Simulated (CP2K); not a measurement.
# C2H6BBrO (SMILES BC(Br)OC): GFN1-xTB

What is the energy change on altering one bond length of C2H6BBrO at GFN1-xTB? 

The calculation is run with CP2K 2026.2.

5 further runs of the same task are left out: 5 set aside as unsound or not needed.

### Step 1. The structure to begin with

C2H6BBrO has 11 atoms, charge 0, and is taken as a singlet. SMILES: `BC(Br)OC`. Geometry: a rough force-field guess. This is one conformer, not always the lowest.

Bond lengths: B1–C2 1.556 Å, C2–Br3 1.911 Å, C2–O4 1.414 Å, O4–C5 1.462 Å, B1–H6 1.259 Å, B1–H7 1.175 Å, C2–H8 1.075 Å, C5–H9 1.052 Å, C5–H10 1.114 Å, C5–H11 1.141 Å. Some angles: B1–C2–Br3 106.6°, B1–C2–O4 106.6°, Br3–C2–O4 108.4°, C2–O4–C5 107.6°, B1–C2–H8 108.3°, Br3–C2–H8 108.9°, O4–C2–H8 117.5°, C2–B1–H6 118.7°, C2–B1–H7 124.8°, O4–C5–H9 109.0°.

### Step 2. A single-point energy at GFN1-xTB

Input file molecule.xyz:

```xyz
11

B      0.510000     1.856100    -0.246500
C      0.141600     0.474900     0.368000
Br     1.410100     0.138600     1.757700
O      0.332600    -0.485000    -0.652700
C     -0.511700    -1.637600    -0.340800
H     -0.347600     2.777000    -0.219100
H      1.531000     2.105300    -0.772300
H     -0.839200     0.548800     0.802500
H     -0.331200    -2.394800    -1.047800
H     -1.596800    -1.385900    -0.313100
H     -0.233600    -2.054500     0.684600
```

Input file molecule.inp:

```
&GLOBAL
 PROJECT molecule
 RUN_TYPE ENERGY
 PRINT_LEVEL MEDIUM
&END GLOBAL
&FORCE_EVAL
 METHOD QS
 &DFT
  ! Quickstep
  &QS
   METHOD XTB
   EPS_DEFAULT 1.0E-10
   &XTB
    GFN_TYPE 1
    CHECK_ATOMIC_CHARGES F
   &END XTB
  &END QS
  ! cluster boundary conditions
  &POISSON
   PERIODIC NONE
   POISSON_SOLVER ANALYTIC
  &END POISSON
  ! self-consistent field
  &SCF
   SCF_GUESS ATOMIC
   EPS_SCF 1.0E-06
   MAX_SCF 100
   ADDED_MOS 2
   &DIAGONALIZATION
    ALGORITHM STANDARD
   &END DIAGONALIZATION
   &MIXING
    METHOD BROYDEN_MIXING
    ALPHA 0.2
    NBUFFER 8
   &END MIXING
   &SMEAR ON
    METHOD FERMI_DIRAC
    ELECTRONIC_TEMPERATURE [K] 300
   &END SMEAR
  &END SCF
  &PRINT
   &MOMENTS
    PERIODIC F
    REFERENCE COM
    MAX_MOMENT 1
   &END MOMENTS
   &MO ON
    ENERGIES T
    OCCUPATION_NUMBERS T
    NDIGITS 6
    &EACH
     QS_SCF 0
    &END EACH
    ADD_LAST NUMERIC
   &END MO
   &HIRSHFELD OFF
   &END HIRSHFELD
  &END PRINT
 &END DFT
 &SUBSYS
  &CELL
   ABC 19.1 21.2 18.8
   PERIODIC NONE
  &END CELL
  &TOPOLOGY
   COORD_FILE_NAME molecule.xyz
   COORD_FILE_FORMAT XYZ
   &CENTER_COORDINATES
   &END CENTER_COORDINATES
  &END TOPOLOGY
 &END SUBSYS
&END FORCE_EVAL
```

Run with:

```bash
$ OMP_NUM_THREADS=1 cp2k.psmp -i molecule.inp > molecule.out 2>&1
```

Output:

```text
CP2K| version string:                                       CP2K version 2026.2
[...]
 GLOBAL| Method name                                                        CP2K
[...]
 GLOBAL| Run type                                                         ENERGY
[...]
                             - Atoms:                                         11
[...]
                             - Spherical basis functions:                     37
[...]
 Number of electrons:                                                         30
[...]
     1 NoMix/Diag. 0.20E+00    0.0     0.62649937       -17.2536233525 -1.73E+01
[...]
    33 Broy./Diag. 0.20E+00    0.0     0.00000089       -17.3826726636  2.67E-08
  *** SCF run converged in    33 steps ***
[...]
  Fermi energy:                                                -0.32657210857538
[...]
 TB_DIPOLE| Moment [Debye]         -1.59055473      -0.44952309       0.71350186
 TB_DIPOLE| Derivative [a.u.]       0.00000000       0.00000000       0.00000000
[...]
 ENERGY| Total FORCE_EVAL ( QS ) energy [hartree]            -17.382672663558264
[...]
```

It took 0.42 s on 1 thread of Arm Neoverse V1, shared host.

### Step 3. The distorted shape at the same level

Input file molecule.xyz:

```xyz
11

B      1.595092     1.604402    -0.274200
C      1.226692     0.223202     0.340300
Br     2.495192    -0.113098     1.730000
O      1.417692    -0.736698    -0.680400
C      0.573392    -1.889298    -0.368500
H      0.737492     2.525302    -0.246800
H      2.616092     1.853602    -0.800000
H      0.245892     0.297102     0.774800
H      0.753892    -2.646498    -1.075500
H     -1.596800    -1.385900    -0.313100
H      0.851492    -2.306198     0.656900
```

Input file job.inp:

```
&global
  project_name job
  run_type ENERGY
  print_level MEDIUM
&end global

&force_eval
  method Quickstep
  &dft
    &qs
      method XTB
      eps_default 1.0E-10
      &xtb
        gfn_type 1
        check_atomic_charges F
      &end xtb
    &end qs
    # isolated system
    &poisson
      periodic NONE
      poisson_solver ANALYTIC
    &end poisson
    &scf
      scf_guess ATOMIC
      eps_scf 1.0E-06
      max_scf 100
      added_mos 2
      &diagonalization
        algorithm STANDARD
      &end diagonalization
      &mixing
        method BROYDEN_MIXING
        alpha 0.2
        nbuffer 8
      &end mixing
      &smear ON
        method FERMI_DIRAC
        electronic_temperature [K] 300
      &end smear
    &end scf
    &print
      &moments
        periodic F
        reference COM
        max_moment 1
      &end moments
      &mo ON
        energies T
        occupation_numbers T
        ndigits 6
        &each
          qs_scf 0
        &end each
        add_last NUMERIC
      &end mo
      &hirshfeld OFF
      &end hirshfeld
    &end print
  &end dft
  # structure
  &subsys
    &cell
      abc 20.2 21.2 18.8
      periodic NONE
    &end cell
    &topology
      coord_file_name molecule.xyz
      coord_file_format XYZ
      &center_coordinates
      &end center_coordinates
    &end topology
  &end subsys
&end force_eval
```

Run with:

```bash
$ OMP_NUM_THREADS=1 cp2k.psmp job.inp > job.out
```

Output:

```text
CP2K| version string:                                       CP2K version 2026.2
[...]
 GLOBAL| Method name                                                        CP2K
[...]
 GLOBAL| Run type                                                         ENERGY
[...]
                             - Atoms:                                         11
[...]
                             - Spherical basis functions:                     37
[...]
 Number of electrons:                                                         30
[...]
     1 NoMix/Diag. 0.20E+00    0.0     1.11223332       -17.0629438869 -1.71E+01
[...]
    75 Broy./Diag. 0.20E+00    0.0     0.00000087       -17.2269819490  4.73E-08
  *** SCF run converged in    75 steps ***
[...]
  Fermi energy:                                                -0.37603093610489
[...]
 TB_DIPOLE| Moment [Debye]         -0.61877191      -0.13457259       0.78459475
 TB_DIPOLE| Derivative [a.u.]       0.00000000       0.00000000       0.00000000
[...]
 ENERGY| Total FORCE_EVAL ( QS ) energy [hartree]            -17.226981949042802
[...]
```

Wall time 0.5 s (1 thread of Arm Neoverse V1, shared host).

### Step 4. What came out

At GFN1-xTB:

| quantity | value |
| --- | --- |
| first shape: total energy | -17.38267 Eh |
| first shape: dipole moment (from atomic charges alone) | 1.80 D |
| first shape: HOMO energy | -11.49 eV |
| first shape: LUMO energy | -7.99 eV |
| first shape: HOMO–LUMO gap | 3.50 eV |
| first shape: dispersion energy | -9.62 kJ/mol |
| distorted shape: total energy | -17.22698 Eh |
| distorted shape: dipole moment (from atomic charges alone) | 1.01 D |
| distorted shape: HOMO energy | -11.46 eV |
| distorted shape: LUMO energy | -9.34 eV |
| distorted shape: HOMO–LUMO gap | 2.12 eV |
| distorted shape: dispersion energy | -10.25 kJ/mol |
| energy change with the C5–H10 bond stretched from 1.114 to 2.228 Å | 4.237 eV |

What this shows: With the C5–H10 bond stretched from 1.114 to 2.228 Å the energy rises by 4.24 eV (409 kJ/mol). The first shape isn't relaxed at this level, so the change isn't measured from a minimum. The dipole (first shape) comes from point charges on the atoms alone, without atomic dipoles, so it is partial. The dipole (distorted shape) comes from point charges on the atoms alone, without atomic dipoles, so it is partial.
